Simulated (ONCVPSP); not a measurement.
# An ONCV potential for molybdenum, from input to tests

Aim: build the potential from the settings below, then test how well it stands in for the atom: other configurations, scattering, ghost states and the plane-wave cutoff that it needs.

Method: ONCVPSP 4.0.1.1 (patched build), LDA (Perdew-Wang 92), scalar-relativistic.

## (1) Settings

Typed settings, in words:

* element: molybdenum (Mo, Z = 42)
* type: optimised norm-conserving Vanderbilt (ONCV)
* frozen core: [Kr]
* valence charge: 6
* reference configuration: 4d5 5s1
* partial waves: 5s: rc 2.85 bohr, ncon 3, nbas 6, qcut 2 1/bohr, 1 projector; p scattering state at 0.23 Ha: rc 2.80 bohr, ncon 5, nbas 9, qcut 2.7 1/bohr, 2 projectors, debl 3.5 Ha; 4d: rc 1.75 bohr, ncon 3, nbas 8, qcut 4.6 1/bohr, 2 projectors, debl 4 Ha
* local potential: polynomial inside 1.30 bohr (lpopt 5, dvloc0 0 Ha)
* core correction: not asked for

## (2) Generation

Input file Mo.dat:

```
# ATOM AND REFERENCE CONFIGURATION
# atsym  z   nc   nv     iexc    psfile
  Mo 42.00    8    2  -001012      upf
#
#   n    l    f
    1    0    2.00
    2    0    2.00
    2    1    6.00
    3    0    2.00
    3    1    6.00
    3    2   10.00
    4    0    2.00
    4    1    6.00
    4    2    5.00
    5    0    1.00
#
# PSEUDOPOTENTIAL AND OPTIMIZATION
# lmax
    2
#
#   l,   rc,      ep,       ncon, nbas, qcut
    0    2.85    0.00    3    6    2.00
    1    2.80    0.23    5    9    2.70
    2    1.75    0.00    3    8    4.60
#
# LOCAL POTENTIAL
# lloc, lpopt,  rc(5),   dvloc0
    4    5    1.30    0.00
#
# VANDERBILT-KLEINMAN-BYLANDER PROJECTORs
# l, nproj, debl
    0    1    2.10
    1    2    3.50
    2    2    4.00
#
# MODEL CORE CHARGE
# icmod, fcfact, rcfact
    0    0.00    0.00
#
# LOG DERIVATIVE ANALYSIS
# epsh1, epsh2, depsh
   -2.00    5.00    0.02
#
# OUTPUT GRID
# rlmax, drl
    6.00    0.01
#
# TEST CONFIGURATIONS
# ncnf
    4
# nvcnf
#   n    l    f
    2
    4    2    5.00
    5    0    0.00
#
    2
    4    2    4.00
    5    0    0.00
#
    2
    4    2    3.00
    5    0    0.00
#
    2
    4    2    2.00
    5    0    0.00
#
```

Started as:

```console
$ oncvpsp.x < Mo.dat > Mo.out
```

The output, Mo.out (without the consistency checks and plot data):

```text
ONCVPSP  (Optimized Norm-Conservinng Vanderbilt PSeudopotential)
scalar-relativistic version 4.0.1.1, modified

#   n    l    f        energy (Ha)
    1    0    2.00    -7.2745945E+02
    2    0    2.00    -1.0276783E+02
    2    1    6.00    -9.1942057E+01
    3    0    2.00    -1.7471346E+01
    3    1    6.00    -1.3923987E+01
    3    2   10.00    -8.1328390E+00
    4    0    2.00    -2.3675632E+00
    4    1    6.00    -1.4181508E+00
    4    2    5.00    -1.4452442E-01
    5    0    1.00    -1.5883059E-01

Reference configufation results
  iterations    26
  all-electron total energy (Ha)   -4.04441928D+03

Begin loop to  construct optimized pseudo wave functions
and semi-local pseudopoentials for all angular momenta

Calculating optimized projector #   1

 for l=   0

    Fraction of norm inside rc  0.330155
    Optimizing pswf for qcut=   1.99 a_B^-1,  ecut=   1.99 Ha
    Residual kinetic energy error=  2.52D-03 Ha

    Energy error per electron        Cutoff
         Ha          eV             Ha
         0.01000     0.27211        1.28
         0.00100     0.02721        3.50
         0.00010     0.00272       10.59
         0.00001     0.00027       19.08

WARNING wellstate: moderately localized bound state found for n= 5 l=  1
WARNING scattering state with energy  0.05000000
WARNING will be used for the first projector

   Wellstate for l =  1  n =  5
     eigenvalue =   0.0500
     asymptotic potential =   0.5500
     half-point radius =  5.3672

   Wellstate for l =  1  n =  8
     eigenvalue =   3.5500
     asymptotic potential =   4.0500
     half-point radius =  4.7551

Calculating optimized projector #   1

 for l=   1

    Fraction of norm inside rc  0.248875
    Optimizing pswf for qcut=   2.70 a_B^-1,  ecut=   3.65 Ha
    Residual kinetic energy error=  1.55D-03 Ha

    Energy error per electron        Cutoff
         Ha          eV             Ha
         0.01000     0.27211        0.96
         0.00100     0.02721        9.02
         0.00010     0.00272       30.30
         0.00001     0.00027       34.66

Calculating optimized projector #   2

 for l=   1

    Fraction of norm inside rc  0.172442
    Optimizing pswf for qcut=   2.70 a_B^-1,  ecut=   3.65 Ha
    Residual kinetic energy error=  1.34D-01 Ha

    Energy error per electron        Cutoff
         Ha          eV             Ha
         0.01000     0.27211       13.40
         0.00100     0.02721       39.07
         0.00010     0.00272       44.53
         0.00001     0.00027       50.09

   Wellstate for l =  2  n =  7
     eigenvalue =   3.8555
     asymptotic potential =   4.3555
     half-point radius =  3.7972

Calculating optimized projector #   1

 for l=   2

    Fraction of norm inside rc  0.485551
    Optimizing pswf for qcut=   4.59 a_B^-1,  ecut=  10.56 Ha
    Residual kinetic energy error=  1.53D-02 Ha

    Energy error per electron        Cutoff
         Ha          eV             Ha
         0.01000     0.27211       11.61
         0.00100     0.02721       72.52
         0.00010     0.00272      111.89

Calculating optimized projector #   2

 for l=   2

    Fraction of norm inside rc  0.095225
    Optimizing pswf for qcut=   4.59 a_B^-1,  ecut=  10.56 Ha
    Residual kinetic energy error=  9.84D-02 Ha

    Energy error per electron        Cutoff
         Ha          eV             Ha
         0.01000     0.27211       15.59
         0.00100     0.02721       49.31
         0.00010     0.00272      104.35
         0.00001     0.00027      162.16

Construct Vanderbilt / Kleinmman-Bylander projectors

B matrix Hermiticity error, ll=   1
   1   2    1.0118E-04

  Orthonormal projector coefficients  6.1936E+00  1.0693E+00

B matrix Hermiticity error, ll=   2
   1   2    2.4350E-04

  Orthonormal projector coefficients  6.0979E+00 -5.8535E+00

Pseudoatom total energy   -7.677624

Diagnostic tests using Vanderbilt-Kleinman-Bylander pseudopotentials
  1 or more projectors used as specified by nproj input data

   l    rcore       rmatch      e in        delta e   norm test  slope test

   0   2.8585039   2.9452942  -0.1588306   0.0000182   1.0000309   1.0071755

   1   2.8076621   2.8929088   0.0500000   0.0000011   1.0000096   1.0000096
   1   2.8076621   2.8929088   3.5500000   0.0000560   1.0001195   1.0001195

   2   1.7502672   1.8034092  -0.1445244  -0.0002393   0.9998191   0.9982886
   2   1.7502672   1.8034092   3.8554756  -0.0003504   1.0002926   1.0002926

 Testing for bound ghosts
   n   l    E NL Schr. Eq   E Basis Diag.   E Cutoff

       0                       -4.844920      9.23  WARNING - GHOST(-)
   1   0       -0.158812       -0.156446      9.23

   2   1       -0.042760       -0.025942     49.79

   3   2       -0.144764       -0.136039    112.26

 Testing for highly-localized positive-energy ghosts
       l    <radius>/rc     E Basis Diag.   E Cutoff

Test configuration 0

   n   l     f        eae           eps        diff
   1   0  2.0000 -727.45945105
   2   0  2.0000 -102.76783304
   2   1  6.0000  -91.94205732
   3   0  2.0000  -17.47134622
   3   1  6.0000  -13.92398728
   3   2 10.0000   -8.13283902
   4   0  2.0000   -2.36756320
   4   1  6.0000   -1.41815083
   4   2  5.0000   -0.14452442   -0.14476371   -2.39D-04
   5   0  1.0000   -0.15883059   -0.15881241    1.82D-05

    Total energies and differences
      AE_ref= -4.04441928D+03  AE_tst= -4.04441928D+03  dif=  0.00D+00
      PS_ref= -7.67762431D+00  PS_tst= -7.67762431D+00  dif= -7.11D-15
      PSP excitation error=  7.11D-15

Test configuration 1

   n   l     f        eae           eps        diff
   1   0  2.0000 -727.71109662
   2   0  2.0000 -103.01559804
   2   1  6.0000  -92.19009425
   3   0  2.0000  -17.72022249
   3   1  6.0000  -14.17284827
   3   2 10.0000   -8.38138147
   4   0  2.0000   -2.61900844
   4   1  6.0000   -1.67066801
   4   2  5.0000   -0.39170803   -0.39113240    5.76D-04

    Total energies and differences
      AE_ref= -4.04441928D+03  AE_tst= -4.04415550D+03  dif=  2.64D-01
      PS_ref= -7.67762431D+00  PS_tst= -7.41404798D+00  dif=  2.64D-01
      PSP excitation error=  2.07D-04

Test configuration 2

   n   l     f        eae           eps        diff
   1   0  2.0000 -728.14659595
   2   0  2.0000 -103.45544165
   2   1  6.0000  -92.62956631
   3   0  2.0000  -18.15775274
   3   1  6.0000  -14.61036340
   3   2 10.0000   -8.81934095
   4   0  2.0000   -3.04557726
   4   1  6.0000   -2.09099591
   4   2  4.0000   -0.77384538   -0.77403651   -1.91D-04

    Total energies and differences
      AE_ref= -4.04441928D+03  AE_tst= -4.04357849D+03  dif=  8.41D-01
      PS_ref= -7.67762431D+00  PS_tst= -6.83733209D+00  dif=  8.40D-01
      PSP excitation error=  4.99D-04

Test configuration 3

psatom: WARNING lschvkbb convergence error n,l,iter=   1   0  38
ea(ii),et,emin,emax -6.962648E-01 -7.174429E-01 -7.174429E-01 -7.174429E-01
run_config: WARNING for fully non-local PS atom, stg. 1
 WARNING no output for configuration 4

Test configuration 4

psatom: WARNING lschvkbb convergence error n,l,iter=   3   2   3
ea(ii),et,emin,emax -1.447637E-01 -1.592401E-01 -1.592401E-01 -1.592401E-01
run_config: WARNING for fully non-local PS atom, stg. 1
 WARNING no output for configuration 5
```

Wall time 3 s (1 thread of Intel Xeon 6975P-C, shared host).

The projector energies used in the p channel were 0.050, 3.550 Ha; the program set a typed value aside.

All-electron and pseudo partial waves u(r) = r·R(r), from the program's wave files:

| r (bohr) | 5s AE | 5s PS |
| --- | --- | --- |
| 0.143 | -0.0706 | 0.0124 |
| 0.285 | 0.1592 | 0.0263 |
| 0.428 | 0.0925 | 0.0431 |
| 0.570 | -0.0925 | 0.0632 |
| 0.713 | -0.2280 | 0.0871 |
| 0.855 | -0.2707 | 0.1141 |
| 0.998 | -0.2361 | 0.1443 |
| 1.140 | -0.1533 | 0.1767 |
| 1.283 | -0.0464 | 0.2115 |
| 1.425 | 0.0654 | 0.2483 |
| 1.568 | 0.1730 | 0.2880 |
| 1.710 | 0.2689 | 0.3300 |
| 1.853 | 0.3519 | 0.3747 |
| 1.995 | 0.4202 | 0.4202 |
| 2.138 | 0.4754 | 0.4652 |
| 2.280 | 0.5177 | 0.5064 |
| 2.423 | 0.5492 | 0.5414 |
| 2.565 | 0.5707 | 0.5673 |
| 2.708 | 0.5840 | 0.5833 |
| 2.850 | 0.5900 | 0.5900 |
| 2.992 | 0.5902 | 0.5902 |
| 3.135 | 0.5853 | 0.5853 |
| 3.278 | 0.5764 | 0.5764 |
| 3.420 | 0.5643 | 0.5643 |
| 3.563 | 0.5494 | 0.5494 |
| 3.705 | 0.5327 | 0.5327 |

## (3) The configuration tests of the same run

2 tests gave no usable energy difference (4d3 5s0; 4d2 5s0).

The tests as a table, with energies relative to 4d5 5s1.

```tsv
valence configuration	charge	ΔE all-electron (eV)	error AE − PS (meV)
4d5 5s0	+1	7.178	+5.6
4d4 5s0	+2	22.879	+14
```

## (4) Logarithmic derivatives

Taken from the files of the generation run. The phase is arctan(r·R′/R) of the radial function R, unwrapped, with energies in Ha. A pole is an energy at which the radial function vanishes at the test radius. The pseudo phase is shifted by a multiple of π to meet the all-electron one at the reference energy. Levels narrower than the energy grid can be missing from the poles. The last column is the largest difference on the grid between −0.5 and +0.5 Ha.

| channel | radius (bohr) | reference (Ha) | poles AE | poles PS | window around the reference with phases within 0.05 rad (Ha) | largest difference near zero (rad) |
| --- | --- | --- | --- | --- | --- | --- |
| s | 2.89 | -0.16 | 0.83, 4.57 | 0.54, 1.63 | below 0.4 | 0.038 |
| p | 2.84 | 0.05 | -1.39, 1.45 | 1.05, 1.69, 4.99 | -1.0 to 0.8 | 0.023 |
| d | 1.77 | -0.14 | 1.15 | 1.16 | the whole range | 0.001 |

Phases (rad) along the scan:

| E (Ha) | s AE | s PS | p AE | p PS |
| --- | --- | --- | --- | --- |
| -1.98 | 1.339 | 1.327 | 1.321 | -1.797 |
| -1.62 | 1.294 | 1.284 | 1.226 | -1.828 |
| -1.26 | 1.223 | 1.212 | -1.782 | -1.875 |
| -0.90 | 1.080 | 1.065 | -1.914 | -1.953 |
| -0.54 | 0.642 | 0.621 | -2.085 | -2.112 |
| -0.18 | -0.699 | -0.699 | -2.567 | -2.582 |
| 0.18 | -1.301 | -1.319 | -3.818 | -3.824 |
| 0.54 | -1.486 | -1.571 | -4.390 | -4.418 |
| 0.90 | -1.587 | -4.023 | -4.577 | -4.634 |
| 1.26 | -1.671 | -4.618 | -4.674 | -5.248 |
| 1.62 | -1.780 | -4.710 | -4.744 | -7.831 |
| 1.98 | -2.027 | -4.775 | -4.814 | -7.934 |
| 2.34 | -3.219 | -4.847 | -4.911 | -8.044 |
| 2.70 | -4.287 | -4.969 | -5.132 | -8.279 |
| 3.06 | -4.504 | -5.362 | -6.223 | -9.405 |
| 3.42 | -4.592 | -7.037 | -7.408 | -10.550 |
| 3.78 | -4.642 | -7.566 | -7.638 | -10.781 |
| 4.14 | -4.678 | -7.700 | -7.727 | -10.874 |
| 4.50 | -4.707 | -7.763 | -7.777 | -10.932 |
| 4.86 | -4.734 | -7.803 | -7.811 | -10.979 |

## (5) Plane-wave cutoff and ghosts

From the same output: the cutoffs (Ha) at which the residual kinetic energy of the hardest occupied pseudo-wave falls to 1 and 0.1 mHa per electron are 73 Ha and 112 Ha.

The program's own ghost test: GHOST(-) flagged for s at -131.8 eV; no localised positive-energy state flagged.

Cutoff (Ha) at which the first wave of each channel reaches a given error (Ha per electron):

```csv
error,s,p,d
1.0e-02,1.3,1.0,11.6
3.2e-03,1.9,1.8,24.0
1.0e-03,3.5,9.0,72.5
3.2e-04,8.4,26.2,84.4
1.0e-04,10.6,30.3,111.9
```

## (6) Results

| quantity | value |
| --- | --- |
| cutoffs for 1 and 0.1 mHa per electron, occupied waves | 73 Ha and 112 Ha |
| bound ghosts | s at -131.84 eV |
| GHOST(+) flags | none at low energy |
| largest test error (AE − PS) | +14 meV, for 4d4 5s0 (2 tests unsolved) |
| largest phase difference near zero energy, channels read | 0.038 rad |
| projector energies reset by the program | p: 0.050, 3.550 Ha |

In words: A bound ghost (s) makes it unfit for use: electrons can fall into a state that the atom doesn't have. The worst unpolarised test, 4d4 5s0, is off by 14 meV on 22.9 eV; by total energies transferability rates as good where solved. Atomic tests can pass in spite of a ghost, since they solve only for the levels asked. Of the tests 2 gave no usable energy difference, which is a warning in itself. By its cutoff, 73 Ha for the looser tolerance, it is very hard. At the looser tolerance the 4d wave is the slowest; 5s needs 4 Ha. Near zero energy the largest phase difference among the channels read is 0.04 rad, in the s channel (at the energies tabulated). In the s channel the atom's pole at 0.83 Ha sits lower, at 0.54 Ha, in the pseudo curve. All of this concerns the isolated atom, not yet a solid.
